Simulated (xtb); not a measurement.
# CH11GeNSi2 (SMILES [SiH3]N[CH2][GeH2][SiH3]) at GFN1-xTB, part 2 of 2

xtb 6.7.1. Earlier steps stand in the parts before.

**3. The distorted shape**

The input, start.xyz:

```xyz
16

Si    -0.31114600    -1.89273000    -1.38056600
N      0.74299400    -0.96430000    -0.39526600
C      1.24785400     0.32340000    -0.79828600
Ge     0.01549400     1.87831000    -0.48345600
Si    -0.68967600     2.10395000     1.73647400
H     -1.64148600    -1.30570000    -1.62796600
H     -0.49560000    -3.52046000    -0.41823000
H      0.38419400    -2.03714000    -2.66031600
H      0.61023400    -1.01544000     0.60486400
H      2.18782400     0.52264000    -0.26851600
H      1.48816400     0.27142000    -1.86191600
H      0.74520400     3.09213000    -1.02717600
H     -1.13132600     1.75478000    -1.46495600
H     -1.33500600     0.86929000     2.19190400
H      0.46016400     2.35201000     2.61101400
H     -1.63944600     3.20197000     1.91140400
```

Command:

```
$ xtb start.xyz --grad --uhf 0 --gfn 1 > start.out
```

The program printed:

```text
* xtb version 6.7.1
   ID    Z sym.   atoms
    1   14 Si     1, 5
    2    7 N      2
    3    6 C      3
    4   32 Ge     4
    5    1 H      6-16

           -------------------------------------------------
          |                Calculation Setup                |
           -------------------------------------------------

          program call               : xtb start.xyz --grad --uhf 0 --gfn 1
          coordinate file            : start.xyz
          omp threads                :                     1

molecular fragmentation (1/2 indicates fragments):
1111111211111111
# atoms in fragment 1/2:    15     1
 fragment masses (1/2) :      164.90        1.01
CMA distance (Bohr)    :   7.149
constraining FC (au)   :  0.0500

           -------------------------------------------------
          |                 G F N 1 - x T B                 |
           -------------------------------------------------

      * Hamiltonian:
        H0-scaling (s, p, d)           1.850000    2.250000    2.000000
        zeta-weighting                 0.000000
      * Dispersion:
        s8                             2.400000
        a1                             0.630000
        a2                             5.000000
        s9                             0.000000
      * Repulsion:
        kExp                           1.500000
        rExp                           1.000000
      * Coulomb:
        alpha                          2.000000
        third order                    atomic
        anisotropic                    false
      * Halogen bond correction:
        rad-scale                      1.300000
        damping                        0.440000

          ...................................................
          :                      SETUP                      :
          :.................................................:
          :  # basis functions                  60          :
          :  # atomic orbitals                  57          :
          :  # shells                           35          :
          :  # electrons                        32          :
          :  # halogen bonds                     0          :
          :  max. iterations                   250          :
          :  Hamiltonian                  GFN1-xTB          :
          :  restarted?                      false          :
          :  GBSA solvation                  false          :
          :  PC potential                    false          :
          :  electronic temp.          300.0000000     K    :
          :  accuracy                    1.0000000          :
          :  -> integral cutoff          0.2500000E+02      :
          :  -> integral neglect         0.1000000E-07      :
          :  -> SCF convergence          0.1000000E-05 Eh   :
          :  -> wf. convergence          0.2000000E-04 e    :
          :  Broyden damping             0.4000000          :
          :  net charge                          0          :
          :  unpaired electrons                  0          :
          ...................................................

 iter      E             dE          RMSdq      gap      omega  full diag
   1    -16.5858792 -0.165859E+02  0.583E+00    3.85       0.0  T
   2    -16.6511226 -0.652435E-01  0.372E+00    3.22       1.0  T
   3    -16.5544166  0.967060E-01  0.243E+00    3.97       1.0  T
   4    -16.7466029 -0.192186E+00  0.375E-01    3.64       1.0  T
   5    -16.7477104 -0.110751E-02  0.128E-01    3.66       1.0  T
   6    -16.7477468 -0.364096E-04  0.593E-02    3.64       1.0  T
   7    -16.7477499 -0.305993E-05  0.237E-02    3.65       1.1  T
   8    -16.7477643 -0.143758E-04  0.467E-03    3.64       5.3  T
   9    -16.7477645 -0.259627E-06  0.313E-03    3.64       8.0  T
  10    -16.7477647 -0.222440E-06  0.125E-03    3.64      20.0  T
  11    -16.7477648 -0.447812E-07  0.168E-04    3.64     148.7  T
  12    -16.7477648 -0.482423E-09  0.872E-05    3.64     286.8  T

   *** convergence criteria satisfied after 12 iterations ***

         #    Occupation            Energy/Eh            Energy/eV
      -------------------------------------------------------------
         1        2.0000           -0.7541930             -20.5226
       ...           ...                  ...                  ...
        10        2.0000           -0.4956706             -13.4879
        11        2.0000           -0.4751874             -12.9305
        12        2.0000           -0.4689599             -12.7610
        13        2.0000           -0.4633612             -12.6087
        14        2.0000           -0.4401020             -11.9758
        15        2.0000           -0.4364458             -11.8763
        16        2.0000           -0.3985796             -10.8459 (HOMO)
        17                         -0.2647362              -7.2038 (LUMO)
        18                         -0.2557742              -6.9600
        19                         -0.2272116              -6.1827
        20                         -0.2184228              -5.9436
        21                         -0.2147662              -5.8441
       ...                                ...                  ...
        57                          1.4851333              40.4125
      -------------------------------------------------------------
                  HL-Gap            0.1338434 Eh            3.6421 eV
             Fermi-level           -0.3316579 Eh           -9.0249 eV

 SCC (total)                   0 d,  0 h,  0 min,  0.016 sec
 SCC setup                      ...        0 min,  0.000 sec (  0.582%)
 Dispersion                     ...        0 min,  0.000 sec (  0.266%)
 classical contributions        ...        0 min,  0.000 sec (  0.113%)
 integral evaluation            ...        0 min,  0.004 sec ( 23.502%)
 iterations                     ...        0 min,  0.004 sec ( 27.900%)
 molecular gradient             ...        0 min,  0.007 sec ( 46.818%)
 printout                       ...        0 min,  0.000 sec (  0.772%)

         :::::::::::::::::::::::::::::::::::::::::::::::::::::
         ::                     SUMMARY                     ::
         :::::::::::::::::::::::::::::::::::::::::::::::::::::
         :: total energy             -16.605837321593 Eh    ::
         :: gradient norm              0.083612717818 Eh/a0 ::
         :: HOMO-LUMO gap              3.642064109262 eV    ::
         ::.................................................::
         :: SCC energy               -16.747764788611 Eh    ::
         :: -> electrostatic           0.036546137857 Eh    ::
         :: repulsion energy           0.148914090963 Eh    ::
         :: dispersion energy         -0.006986623945 Eh    ::
         :: halogen bond corr.         0.000000000000 Eh    ::
         :: add. restraining           0.000000000000 Eh    ::
         :: total charge               0.000000000000 e     ::
         :::::::::::::::::::::::::::::::::::::::::::::::::::::

           -------------------------------------------------
          |                Property Printout                |
           -------------------------------------------------

    * Orbital Energies and Occupations

         #    Occupation            Energy/Eh            Energy/eV
      -------------------------------------------------------------
         1        2.0000           -0.7541930             -20.5226
       ...           ...                  ...                  ...
         4        2.0000           -0.6137259             -16.7003
         5        2.0000           -0.6015570             -16.3692
         6        2.0000           -0.5506736             -14.9846
         7        2.0000           -0.5198599             -14.1461
         8        2.0000           -0.5009255             -13.6309
         9        2.0000           -0.4979599             -13.5502
        10        2.0000           -0.4956706             -13.4879
        11        2.0000           -0.4751874             -12.9305
        12        2.0000           -0.4689599             -12.7610
        13        2.0000           -0.4633612             -12.6087
        14        2.0000           -0.4401020             -11.9758
        15        2.0000           -0.4364458             -11.8763
        16        2.0000           -0.3985796             -10.8459 (HOMO)
        17                         -0.2647362              -7.2038 (LUMO)
        18                         -0.2557742              -6.9600
        19                         -0.2272116              -6.1827
        20                         -0.2184228              -5.9436
        21                         -0.2147662              -5.8441
        22                         -0.2059934              -5.6054
        23                         -0.1782916              -4.8516
        24                         -0.1565959              -4.2612
        25                         -0.1396918              -3.8012
        26                         -0.1364524              -3.7131
        27                         -0.1132675              -3.0822
       ...                                ...                  ...
        57                          1.4851333              40.4125
      -------------------------------------------------------------
                  HL-Gap            0.1338434 Eh            3.6421 eV
             Fermi-level           -0.3316579 Eh           -9.0249 eV

  Mulliken/CM5 charges         n(s)   n(p)   n(d)
     1Si    0.32335  0.15183   1.261  1.748  0.668
     2N    -0.39561 -0.71750   1.450  3.946  0.000
     3C     0.04279  0.01418   1.038  2.919  0.000
     4Ge   -0.05068 -0.16977   1.436  2.290  0.325
     5Si    0.25192 -0.02534   1.372  1.957  0.419
     6H    -0.05879  0.02590   1.059  0.000  0.000
     7H    -0.11715 -0.08665   1.117  0.000  0.000
     8H    -0.05849  0.02996   1.058  0.000  0.000
     9H     0.20845  0.40719   0.792  0.000  0.000
    10H     0.03074  0.09594   0.969  0.000  0.000
    11H     0.04696  0.11547   0.953  0.000  0.000
    12H    -0.04232  0.02115   1.042  0.000  0.000
    13H    -0.03699  0.02748   1.037  0.000  0.000
    14H    -0.04840  0.03633   1.048  0.000  0.000
    15H    -0.04841  0.03611   1.048  0.000  0.000
    16H    -0.04737  0.03773   1.047  0.000  0.000

Wiberg/Mayer (AO) data.
largest (>0.10) Wiberg bond orders for each atom

 ---------------------------------------------------------------------------
     #   Z sym  total        # sym  WBO       # sym  WBO       # sym  WBO
 ---------------------------------------------------------------------------
     1  14 Si   4.209 --     2 N    1.334     8 H    0.925     6 H    0.902
                             7 H    0.897
     2   7 N    3.275 --     1 Si   1.334     3 C    0.961     9 H    0.915
     3   6 C    3.953 --     2 N    0.961    11 H    0.947    10 H    0.946
                             4 Ge   0.926
     4  32 Ge   4.122 --     5 Si   1.030     3 C    0.926    12 H    0.899
                            13 H    0.896
     5  14 Si   3.895 --     4 Ge   1.030    16 H    0.890    14 H    0.882
                            15 H    0.881
     6   1 H    0.996 --     1 Si   0.902
     7   1 H    0.970 --     1 Si   0.897
     8   1 H    0.994 --     1 Si   0.925
     9   1 H    0.963 --     2 N    0.915
    10   1 H    1.008 --     3 C    0.946
    11   1 H    1.003 --     3 C    0.947
    12   1 H    0.995 --     4 Ge   0.899
    13   1 H    0.995 --     4 Ge   0.896
    14   1 H    0.993 --     5 Si   0.882
    15   1 H    0.993 --     5 Si   0.881
    16   1 H    0.991 --     5 Si   0.890
 ---------------------------------------------------------------------------

Topologies differ in total number of bonds
Writing topology from bond orders to xtbtopo.mol

 dipole moment from electron density (au)
     X       Y       Z
   0.2515   0.3611   0.3749  total (Debye):    1.469

           -------------------------------------------------
          | TOTAL ENERGY              -16.605837321593 Eh   |
          | GRADIENT NORM               0.083612717818 Eh/α |
          | HOMO-LUMO GAP               3.642064109262 eV   |
           -------------------------------------------------

------------------------------------------------------------------------
------------------------------------------------------------------------
 total:
 * wall-time:     0 d,  0 h,  0 min,  0.023 sec
 *  cpu-time:     0 d,  0 h,  0 min,  0.023 sec
 * ratio c/w:     1.000 speedup
 SCF:
 * wall-time:     0 d,  0 h,  0 min,  0.016 sec
 *  cpu-time:     0 d,  0 h,  0 min,  0.016 sec
 * ratio c/w:     1.000 speedup
```

Standard error:

```text
normal termination of xtb
```

Wall time 0.041 s (1 thread of Intel Xeon 6975P-C (Granite Rapids), shared host).

**4. Results**

What follows sums up all 2 parts.

At GFN1-xTB:

| quantity | value |
| --- | --- |
| first shape: total energy | -16.64150 Eh |
| first shape: dipole moment | 1.63 D |
| first shape: HOMO energy | -10.84 eV |
| first shape: LUMO energy | -7.19 eV |
| first shape: HOMO–LUMO gap | 3.66 eV |
| first shape: dispersion energy | -17.66 kJ/mol |
| first shape: largest force on an atom | 1.039 eV/Å |
| distorted shape: total energy | -16.60584 Eh |
| distorted shape: dipole moment | 1.47 D |
| distorted shape: HOMO energy | -10.85 eV |
| distorted shape: LUMO energy | -7.20 eV |
| distorted shape: HOMO–LUMO gap | 3.64 eV |
| distorted shape: dispersion energy | -18.34 kJ/mol |
| distorted shape: largest force on an atom | 3.084 eV/Å |
| energy change with the Si1–H7 bond stretched from 1.461 to 1.900 Å | 0.971 eV |

With the Si1–H7 bond stretched from 1.461 to 1.900 Å the energy rises by 0.97 eV (22.4 kcal/mol). The first shape isn't relaxed at this level, so the change isn't measured from a minimum. The largest force (first shape) is 1.04 eV/Å: the shape isn't a stationary point for this species at this level. Mulliken charges (first shape) run from -0.40 on N2 to +0.29 on Si1. Mulliken charges (distorted shape) run from -0.40 on N2 to +0.32 on Si1.
